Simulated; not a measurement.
**ClGaHS: search for lower mean-field states, by script**

A script is to give a search for lower mean-field states; the system is ClGaHS. SMILES: [SH][Ga][Cl].

Computed with an electronic-structure code through its Python package. Level of theory: Hartree-Fock/def2-SVP.

## 1. The structure

Bond lengths: S1–Ga2 2.450 Å, Ga2–Cl3 2.311 Å, S1–H4 1.405 Å. Angles: S1–Ga2–Cl3 88.2°, Ga2–S1–H4 84.7°.

The script reads clgahs.xyz:

```xyz
4

S    -0.38830    0.80630   -1.12170
Ga   -0.40750   -1.36980    0.00430
Cl    1.61850   -0.81040    0.96430
H    -0.76710    1.31360    0.13290
```

## 2. The code

The input, clgahs_states.py:

```python
# -*- coding: utf-8 -*-
"""Restricted and unrestricted solutions of ClGaHS, stretched and not."""

import dft as az
import numpy as np


def main():
    geometry = az.Crystal.molecule_from_extxyz("clgahs.xyz")
    symbols = [site.symbol for site in geometry.cartesian_sites]

    start = np.array([site.position_ang for site in geometry.cartesian_sites])
    for factor in [1.0, 1.25, 1.6]:
        xyz = (start - start.mean(axis=0)) * factor
        scaled = az.Crystal.molecule()
        for symbol, place in zip(symbols, xyz):
            scaled = scaled.atom(symbol, place.tolist())
        job = scaled.calculation().basis(gaussian="def2-SVP").functional("HF").spin("collinear", total=1)
        for search in ("off", "standard"):
            try:
                rep = job.scf(lower_state_search=search).run(threads=1).report
            except az.DftError as error:
                print(f"x{factor} search {search}: {type(error).__name__}")
                continue
            state = rep["mean_field"]["state"]
            print(f"all distances x{factor}, search {search:8s} E = {rep['free_energy_ev']:.5f} eV  <S^2> = {abs(state['spin_squared']):.3f}  other states met: {len(rep['mean_field']['others'])}")


if __name__ == "__main__":
    main()
```

## 3. The run

Command:

```
python clgahs_states.py
```

Output:

```text
all distances x1.0, search off      E = -75658.17390 eV  <S^2> = 0.795  other states met: 0
all distances x1.0, search standard E = -75658.17390 eV  <S^2> = 0.795  other states met: 3
all distances x1.25, search off      E = -75655.79910 eV  <S^2> = 0.833  other states met: 0
all distances x1.25, search standard E = -75655.79910 eV  <S^2> = 0.833  other states met: 2
all distances x1.6, search off      E = -75653.13257 eV  <S^2> = 1.532  other states met: 0
all distances x1.6, search standard E = -75653.13257 eV  <S^2> = 1.532  other states met: 9
```

Run time: 34 s. Hardware: 1 thread of Arm Neoverse V2, shared host; peak memory 0.31 GiB.

Lines on the test bed's own set-up are left out of the output.

A comment line of the script is reworded here; the code is as run.

## 4. The engine's runs

One row for each of the 6 runs:

```
run    search  energy from run 1 (eV)  <S²>  SCF cycles  CPU time (s)
  1       off                  0.0000  0.79          14          0.78
  2  standard                  0.0000  0.79          85           3.2
  3       off                  2.3748  0.83          27           1.4
  4  standard                  2.3748  0.83         281           7.7
  5       off                  5.0413  1.53          22             1
  6  standard                  5.0413  1.53         690            19
```

## 5. Results

| quantity | value |
| --- | --- |
| lower state found by the search | none |
| runs compared | 6 |

**Reading.** The search finds no state below that of the single start. In CPU time, run 6 cost about 20 times as much as run 1. The count of other states can hold repeated and symmetry-equivalent ends of the search; scaling all distances is a test, and for more than two atoms no physical path. The geometry comes from a force field and isn't relaxed at this level. The species is open-shell (spin multiplicity 2).
